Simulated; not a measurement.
# TaN: further runs on a relaxed guess, part 2 of 3

The task, for TaN: see whether it has a gap, which orbitals make up the states near it and how charge is shared, tighten the relaxation, test it by its phonons and get its elastic tensor.

DFT PBE, scalar-relativistic, plane waves, PAW. The steps go on from the part before.

**6. Changing settings: xc revpbe, ecutwfc left out**

input.yaml reads:

```yaml
crystal:
  lattice:
    - [2.9504577409, 0.0, 0.0]
    - [-1.4752288704, 2.5551713564, 0.0]
    - [0.0, 0.0, 2.8973744593]
  atoms:
    - { symbol: Ta, position: [0.3333333333, 0.6666666667, 0.5] }
    - { symbol: "N", position: [0.0, 0.0, 0.0] }
kpoints:
  mp_grid: { grid: [21, 21, 20] }
hamiltonian:
  xc: revpbe
scf:
  occupations: { method: fermi_dirac, width: 0.15 }
output:
  forces: true
  eigenvalues: true
  stress: true
```

Launch:

```bash
$ dft run input.yaml --threads 1 --pin off --max-ram 2048MiB --backend cpu --events-out ev --progress --plain --runs-dir out
```

The program printed (excerpt; [...] marks lines left out):

```text
Warning: RAYON_NUM_THREADS=1 ignored (pool sized by the plan → 1); use --threads N
[...]
Pseudopotentials: kind: paw
Pseudopotential: Ta, paw, valence charge 13, recommended cutoff 420 eV (normal), Ta.paw
Pseudopotential: N, paw, valence charge 5, recommended cutoff 420 eV (normal), N.paw
Functional definition: revPBE
[...]
Crystal: 2 atoms, lattice volume = 21.843 Å³
[...]
  atom   1  Ta     0.00000000     0.00000000     0.00000000
  atom   2  N      0.00000000     0.00000000     0.00000000
[...]
--- Stress (GPa, compression-positive) ---
        3.188261       0.000000       0.000000
        0.000000       3.188261       0.000000
        0.000000       0.000000       3.741261
  P = ⅓ Tr σ = 3.3726 GPa (33.726 kbar)
--- Band table (eV; the first three rows and the last of 528) ---
  k-point 0: bands = ["-48.4873", "-14.8319", "-14.5744", "-14.5744", "2.3117", "15.5151", "15.5151", "15.8790", "17.0939", "22.1123", "23.5441", "23.5441", "23.9784"]
[...]
```

Wall time 6.2 s (1 thread of Intel Xeon 6975P-C (Granite Rapids), shared host); peak memory 0.59 GiB.

```tsv
run	ending	energy change	pressure (GPa)	gap (eV)	force (eV/Å)	cycles	time
step 5	converged	-	0.0	0.00	0.00	32	34 s
variant	converged	not comparable	3.4	0.00	0.00	6	6.2 s
```

After a change of functional the difference of the totals has no physical meaning; the pressure goes from 0.0 to 3.4 GPa. At this fixed cell a higher pressure means that this functional prefers a larger volume than the reference.

**7. Phonons at the zone centre**

input.yaml reads:

```yaml
crystal:
  lattice:
    - [2.9504577409, 0.0, 0.0]
    - [-1.4752288704, 2.5551713564, 0.0]
    - [0.0, 0.0, 2.8973744593]
  atoms:
    - { symbol: Ta, position: [0.3333333333, 0.6666666667, 0.5] }
    - { symbol: "N", position: [0.0, 0.0, 0.0] }
basis:
  ecutwfc: 420
kpoints:
  mp_grid: { grid: [21, 21, 20] }
hamiltonian:
  xc: pbe
scf:
  occupations: { method: fermi_dirac, width: 0.15 }
output:
  eigenvalues: true
phonons:
  method: dfpt
  eigenvectors: true
```

Launch:

```bash
$ dft run input.yaml --threads 1 --pin off --max-ram 2048MiB --backend cpu --events-out ev --progress --plain --runs-dir out
```

The program printed:

```text
Warning: RAYON_NUM_THREADS=1 ignored (pool sized by the plan → 1); use --threads N
zone centre: on kpoints.mp_grid the ground state, and the responses unless they are solved on pairs of k-points, stand on 1331 of the mesh's 8820 k-points, reduced under 4 symmetry operations, with k and −k counted as one. Each operation leaves every solved displacement unchanged or reverses it
[... 9 set-up lines as earlier in the session ...]
Crystal: 2 atoms, lattice volume = 21.843 Å³
Basis set: ecut = 420 eV, 405 PW (Γ), exchange–correlation on 40×40×40 points (8 copies of the dense FFT grid, shifted against one another)
Bands: 13, of which v1, the nominal top of the filled ones, is band 9 counted from 1 (8 counted from 0)
[... 1 set-up line as earlier in the session ...]
k-points: 1331 of 8820 (irreducible under 4 space group operations, time reversal used)
[... 8 set-up lines as earlier in the session ...]
SCF iter   1: F=—  HF=-10318.530809 eV  |F-HF|=—  |Δ(HF+E_count)|=         —  Δρ=7.66e-3  dr2=5.41e-3  ethr=1.77e-3  ⟨swp⟩=5.2  Hψ=85094  notcnv=0
preconditioner: auto → none  [metal: Δε(μ)=0.061 eV  Ē_g=10.915 eV  σ=0.150 eV  W_gap=0.10  n_scr=8 (ndim 8)  ℏωp=25.1 eV  f_vac=0.000  D(μ)=0.11/eV (n_scr^D=0)  sad-step TF]
SCF iter   2: F=—  HF=-10318.532294 eV  |F-HF|=—  |Δ(HF+E_count)|=   1.48e-3  Δρ=4.71e-3  dr2=2.65e-3  ethr=3.01e-5  ⟨swp⟩=2.0  Hψ=31790  notcnv=0
SCF iter   3: F=—  HF=-10318.532682 eV  |F-HF|=—  |Δ(HF+E_count)|=   3.88e-4  Δρ=7.49e-4  dr2=4.61e-5  ethr=1.47e-5  ⟨swp⟩=2.4  Hψ=25993  notcnv=0
SCF iter   4: F=—  HF=-10318.532672 eV  |F-HF|=—  |Δ(HF+E_count)|=   1.02e-5  Δρ=1.15e-4  dr2=1.82e-6  ethr=2.56e-7  ⟨swp⟩=2.0  Hψ=29115  notcnv=0
SCF iter   5: F=—  HF=-10318.532671 eV  |F-HF|=—  |Δ(HF+E_count)|=   4.04e-7  Δρ=1.92e-5  dr2=7.35e-8  ethr=1.01e-8  ⟨swp⟩=2.2  Hψ=23993  notcnv=0
SCF iter   6: F=—  HF=-10318.532671 eV  |F-HF|=—  |Δ(HF+E_count)|=   5.41e-9  Δρ=4.31e-6  dr2=2.10e-9  ethr=4.08e-10  ⟨swp⟩=2.3  Hψ=24604  notcnv=0
SCF iter   7: F=—  HF=-10318.532671 eV  |F-HF|=—  |Δ(HF+E_count)|=  3.64e-10  Δρ=4.69e-7  dr2=1.78e-11  ethr=1.17e-11  ⟨swp⟩=2.0  Hψ=28903  notcnv=0
SCF iter   8: F=-10318.532671 eV  HF=-10318.532671 eV  |F-HF|=1.82e-12  |Δ(HF+E_count)|=  3.27e-11  Δρ=3.97e-8  dr2=1.78e-13  ethr=1.00e-12  ⟨swp⟩=5.9  Hψ=68131  notcnv=0
SCF 1 converged in 8 iterations: F = -10318.532671 eV  dr2 = 1.78e-13
DFPT response loops at Γ: preconditioner auto → Kerker (q_TF=auto, 2.642 Å⁻¹) (partly filled bands, converged f_vac=0.000); β = 1.00, the filter's whole step (`scf.mixing.beta` (0.50) is not read by the response loops under this deck's `scf.mixing.preconditioner`; to damp them name `kerker` or `kerker_dos`, under which they read `scf.mixing.beta`, and type it under 1.00, their step now; both keys bind the ground state too); Broyden in place of MSR1
SCF converged after 8 iterations
Free energy (F): -10318.532671 eV
Harris-Foulkes:  -10318.532671 eV  (|F-HF|=1.82e-12)
Internal energy: -10318.523407 eV  (E = F + TS)
E sigma→0 (E₀):  -10318.528039 eV
Entropy (-TS):   -0.009264 eV (-4.632 meV/atom)
Fermi energy:    19.980554 eV
--- Per-component energies (eV) ---
  E_band       = -57.067745
  E_kinetic    = 498.784203
  E_local      = -612.062300  (includes V_loc(G=0)·N_el)
  E_nonlocal   = 59.584194
  E_hartree    = 205.689689
  E_xc         = -279.823739
  E_vxc        = -282.203104  (∫ρ·V_xc dr)
  E_paw        = -8524.120547  (= ΣΔE_a)
  E_vpaw       = -132.550330  (= ΣTr[D̂ρ^β])
  E_aug_tail   = 0.000210  (compensation charges beyond the density's cutoff)
  E_ewald      = -1666.575118
  E_smearing   = -0.009264  (= −TS)
  E_closure    = 0.000000  (closes the sum)
  Σ components = -10318.532671   (vs F -10318.532671, Δ=0.00e0)
--- Band table (eV; the first three rows and the last of 1331) ---
  k-point 0: bands = ["-48.5346", "-14.8846", "-14.6270", "-14.6270", "2.2853", "15.4392", "15.4392", "15.8025", "17.0194", "22.0484", "23.4571", "23.4571", "23.8857"]
  k-point 1: bands = ["-48.5334", "-14.9077", "-14.6251", "-14.6251", "2.3357", "15.4596", "15.4596", "15.5723", "17.2126", "22.1446", "23.0221", "23.0221", "24.2320"]
  k-point 2: bands = ["-48.5301", "-14.9744", "-14.6197", "-14.6197", "2.4837", "15.0569", "15.5194", "15.5194", "17.6394", "22.3999", "22.3999", "22.4130", "24.5854"]
  k-point 1330: bands = ["-48.4201", "-15.5244", "-15.2779", "-14.9047", "4.3168", "12.6504", "13.1001", "15.7801", "18.7146", "23.8207", "24.6683", "25.6769", "26.8092"]
--- Phonons (Γ-DFPT): 4 representative perturbations + reference, on 1331 of 8820 k-points (Σ response iterations 12) ---
  k mesh reduced under 4 symmetry operations, with k and −k counted as one. Each operation leaves every solved displacement unchanged or reverses it
  ASR residual: 1.225e-4 → 0.000e0 eV/Å²; symmetrization residual: 1.249e-6 eV/Å²
  ASR residual per site (eV/Å²): 1.22e-4 2.61e-5
  Γ frequencies (cm⁻¹): 0.00 0.00 0.00 510.51 510.51 530.29
  non-analytic LO–TO correction: not included (Born effective charges unavailable; polar crystals: no LO–TO splitting at Γ)
```

It took 79 s on 1 thread of Intel Xeon 6975P-C (Granite Rapids), shared host; peak memory 1.5 GiB.

The optical modes at Γ, the three translations left out (i: imaginary):

```tsv
cm⁻¹	THz	modes
511	15.30	2
530	15.90	1
```

Displacements in the lowest optical mode (511 cm⁻¹), eigenvector over the root of the mass, scaled so that the longest move is 1. It is one member of a degenerate level, so its direction within the level is arbitrary.

```tsv
atom	x	y	z
Ta1	0.00	0.08	0.00
N2	0.00	-1.00	0.00
```

Displacements in the highest mode (530 cm⁻¹), eigenvector over the root of the mass, scaled so that the longest move is 1.

```tsv
atom	x	y	z
Ta1	0.00	0.00	-0.08
N2	0.00	0.00	1.00
```

(Continued in part 3 of 3.)
